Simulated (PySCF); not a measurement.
# RhF₆ (-2): ligand-field states, part 3 of 3

PySCF 2.14.0. Atoms count from 0. The steps go on from the part before.

## (8) Ligand-field states: state-averaged CASSCF (polar angle and twist at [49.1, 0]°) in water

The job: settings as JSON, then the geometry in Å.

```
{"job": {"kind": "lf", "basis": {"metal": "x2c-TZVPall", "ligand": "x2c-SVPall"}, "nevpt": true, "solvent": "water", "reuse": true}, "charge": -2, "metal": "Rh", "open_shell": "d5"}
Rh     0.000000     0.000000     0.000000
F      1.436122     0.000000     1.244008
F     -0.718061     1.243718     1.244008
F     -0.718061    -1.243718     1.244008
F      1.436122     0.000000    -1.244008
F     -0.718061     1.243718    -1.244008
F     -0.718061    -1.243718    -1.244008
```

Level: state-averaged CASSCF of the metal d shell, SC-NEVPT2 on the averaged canonical orbitals, state-interaction spin-orbit coupling.

The program printed:

```text
basis functions 147, electrons 101, active (5e, 5o)
start from the orbitals of the previous structure
stage 1: DIIS on the effective Fock matrix, level shift 0.30
cycle   1  E = -5376.7029191556  dE = -5.377e+03  max|g| = 2.742e+00
cycle   2  E = -5377.8520349663  dE = -1.149e+00  max|g| = 2.102e-01
cycle   3  E = -5377.9261923790  dE = -7.416e-02  max|g| = 8.616e-02
cycle   4  E = -5377.9346597100  dE = -8.467e-03  max|g| = 3.122e-02
cycle   5  E = -5377.9359007944  dE = -1.241e-03  max|g| = 1.415e-02
cycle   6  E = -5377.9362390539  dE = -3.383e-04  max|g| = 6.986e-03
cycle   7  E = -5377.9363155419  dE = -7.649e-05  max|g| = 2.962e-03
cycle   8  E = -5377.9363248314  dE = -9.290e-06  max|g| = 1.383e-03
cycle   9  E = -5377.9363266888  dE = -1.857e-06  max|g| = 6.265e-04
cycle  10  E = -5377.9363269764  dE = -2.876e-07  max|g| = 2.630e-04
cycle  11  E = -5377.9363270414  dE = -6.498e-08  max|g| = 1.070e-04
cycle  12  E = -5377.9363270523  dE = -1.088e-08  max|g| = 3.936e-05
cycle  13  E = -5377.9363270545  dE = -2.220e-09  max|g| = 2.126e-05
cycle  14  E = -5377.9363270554  dE = -8.649e-10  max|g| = 1.147e-05
cycle  15  E = -5377.9363270557  dE = -2.856e-10  max|g| = 7.435e-06
converged average energy = -5377.9363270557

 mult deg   label        CASSCF/cm-1   NEVPT2/cm-1
   2   2   2E'                 0.0           0.0
   4   2   4E''             4816.2        9193.7
   6   1   6A1'             2147.0       14865.0
   2   1   2A1'            14822.5       15590.5
   4   1   4A2''           11092.3       17057.0
   4   1   4A1''           11909.4       17310.8
   2   2   2E''            15035.3       17957.7
   4   2   4E''            14006.0       18101.0
   2   2   2E''            17011.0       19003.2
   2   1   2A1''           15925.5       19114.0
   2   1   2A2''           16208.0       19486.6
   2   2   2E''            18810.6       21940.5
   2   1   2A1''           22359.2       25735.9
   2   1   2A2''           23346.7       26029.8
   2   2   2E''            28563.3       31542.2
   2   1   2A2''           29756.7       31680.9
   2   2   2E''            31373.8       31793.1
   4   2   4E'             23802.6       31811.9
   2   1   2A1''           30691.5       32277.7
   4   1   4A1'            24119.6       33169.4
   4   2   4E'             24769.3       33460.7
   4   2   4E'             28731.6       34776.7
   4   1   4A2'            28307.5       36008.7
   4   1   4A1'            30350.4       37298.0
   2   2   2E'             33612.8       41129.0
   2   1   2A1'            34023.2       41194.9
   2   1   2A2'            34118.1       41249.9
   2   1   2A1'            36596.5       42173.1
   2   2   2E'             37099.2       42708.4
   2   2   2E'             38996.6       43193.7
   2   1   2A1'            38748.4       43339.7
   4   1   4A2'            39623.1       43346.4
   2   2   2E'             39595.6       43586.1
   2   1   2A2'            38980.6       44210.3
   2   1   2A2'            40693.5       45546.7
   2   2   2E'             42176.7       47285.2
   4   2   4E'             40747.1       48198.9
   2   2   2E'             45026.2       48656.5
   2   2   2E'             44172.8       49687.4
   2   1   2A1'            47619.5       49967.0
   2   1   2A2'            46752.4       51493.9
   2   2   2E''            49835.7       52202.3
   2   2   2E'             54299.0       56686.0
   4   2   4E''            47851.0       57960.6
   2   1   2A1'            56817.6       58449.1
   4   1   4A2''           51775.7       59085.7
   4   1   4A1''           51985.8       59253.5
   2   2   2E'             58731.3       59938.9
   2   2   2E'             60631.0       61380.7
   2   1   2A1'            63933.1       64247.7
   4   2   4E''            55676.4       64527.2
   2   1   2A1''           60611.2       67326.7
   2   1   2A1''           58977.6       67464.4
   2   1   2A2''           61698.0       67743.0
   2   1   2A2''           59320.4       67748.7
   2   2   2E''            60691.4       68409.7
   2   1   2A2'            72905.6       69542.5
   2   2   2E''            64206.7       70198.8
   2   2   2E'             69508.2       71312.2
   2   2   2E''            61651.3       71638.4

spin-orbit levels / cm-1
      0.00  x2  2E' 0.97
   2365.50  x2  2E' 0.98
  10059.16  x2  4E'' 0.93 6A1' 0.03
  10258.54  x2  4E'' 0.92 6A1' 0.05
  10313.92  x2  4E'' 0.99
  10543.03  x2  4E'' 0.87 6A1' 0.09
  16401.21  x2  6A1' 0.95
  16544.25  x2  6A1' 0.92 4E'' 0.05
  16681.79  x2  2A1' 0.91 4E'' 0.08
  16847.16  x2  6A1' 0.86 4E'' 0.10 4E'' 0.04
  18141.63  x2  4A2'' 0.61 4A1'' 0.39
  18245.82  x2  4A2'' 0.77 4A1'' 0.20
  18378.89  x2  4E'' 0.94 6A1' 0.05
  18684.10  x2  4A1'' 0.77 4A2'' 0.19
  18790.18  x2  2E'' 0.98
  18959.68  x2  4E'' 0.91 2E'' 0.05
  19035.86  x2  2E'' 0.65 4E'' 0.20 2E'' 0.07
  19279.71  x2  4A1'' 0.60 4A2'' 0.38
  19955.24  x2  2E'' 0.90 4E'' 0.06
  20084.22  x2  2A1'' 0.64 2A2'' 0.34
  20378.89  x2  4E'' 0.71 2E'' 0.24
  20933.48  x2  2E'' 0.66 2E'' 0.28 4E'' 0.04
  21218.84  x2  2A2'' 0.64 2A1'' 0.33
  21273.89  x2  4E'' 0.92 2A1' 0.06
  23554.31  x2  2E'' 0.70 2E'' 0.25
  24331.92  x2  2E'' 0.95 2E'' 0.03
  26718.87  x2  2A1'' 0.56 2A2'' 0.38
  27989.28  x2  2A2'' 0.56 2A1'' 0.37
  31918.87  x2  2E'' 0.64 2E'' 0.31
  32512.39  x2  4E' 0.49 2E'' 0.39 2E'' 0.10
```

It took 18 s on 1 thread of Arm Neoverse N1, shared host; peak memory 0.37 GiB.

Warnings kept with the result: strongly covalent, metal-shell active space is small for this complex.

From this job:

| quantity | value |
| --- | --- |
| spin-orbit constant ζ | 1206 cm⁻¹ |

Powder susceptibility:

| T (K) | χT (cm³ K/mol) | μ(eff) |
| --- | --- | --- |
| 2 | 0.736 | 2.43 |
| 20 | 0.740 | 2.43 |
| 100 | 0.756 | 2.46 |
| 300 | 0.798 | 2.53 |

## (9) Ligand field across the series

From the NEVPT2 states (cm⁻¹; the spread is that of the fitted one-electron ligand-field levels):

| step | setting | ground state | next state | orbital spread | Racah B | ζ | μ(eff), 300 K |
| --- | --- | --- | --- | --- | --- | --- | --- |
| 2 | as given | 2T2g | 4T1g at 19710 | 30783 | 732 | 1261 | 2.09 |
| 3 | polar angle and twist at [50, 60] | 2A1g | 2Eg at 127 | 31634 | 740 | 1258 | 2.10 |
| 4 | polar angle and twist at [59, 60] | 2A1g | 2Eg at 204 | 31863 | 741 | 1259 | 2.12 |
| 5 | polar angle and twist at [54.7356, 45] | 2E | 2A1 at 1632 | 29943 | 721 | 1252 | 2.12 |
| 6 | polar angle and twist at [52, 30] | 2E | 2A1 at 5998 | 27265 | 704 | 1232 | 2.29 |
| 7 | polar angle and twist at [50, 15] | 2E | 4E at 11332 | 24800 | 680 | 1213 | 2.43 |
| 8 | polar angle and twist at [49.1, 0] | 2E' | 4E'' at 9194 | 24122 | 626 | 1206 | 2.53 |

## (10) Results

What follows sums up all 3 parts.

```
                                                         quantity       value
   spin-orbit constant ζ (step 2, state-averaged CASSCF in water)   1261 cm⁻¹
ground multiplicity, μ(eff) at 300 K (step 2, 6 donors at 1.90 Å)  2, 2.09 μB
ground multiplicity, μ(eff) at 300 K (step 3, 6 donors at 1.90 Å)  2, 2.10 μB
ground multiplicity, μ(eff) at 300 K (step 4, 6 donors at 1.90 Å)  2, 2.12 μB
ground multiplicity, μ(eff) at 300 K (step 5, 6 donors at 1.90 Å)  2, 2.12 μB
ground multiplicity, μ(eff) at 300 K (step 6, 6 donors at 1.90 Å)  2, 2.29 μB
ground multiplicity, μ(eff) at 300 K (step 7, 6 donors at 1.90 Å)  2, 2.43 μB
ground multiplicity, μ(eff) at 300 K (step 8, 6 donors at 1.90 Å)  2, 2.53 μB
```

What this shows: In step 2, χT goes from 0.40 at 2 K to 0.55 cm³ K/mol at 300 K, as higher levels fill or mix in. The spread of the ligand-field levels runs from 24122 cm⁻¹ (polar angle and twist at [49.1, 0]) to 31863 cm⁻¹ (polar angle and twist at [59, 60]); μ(eff) at 300 K: 2.09 to 2.53 μB. The bonding is strongly covalent, and an active space of the metal's shell alone is small for it, so these values are rough.
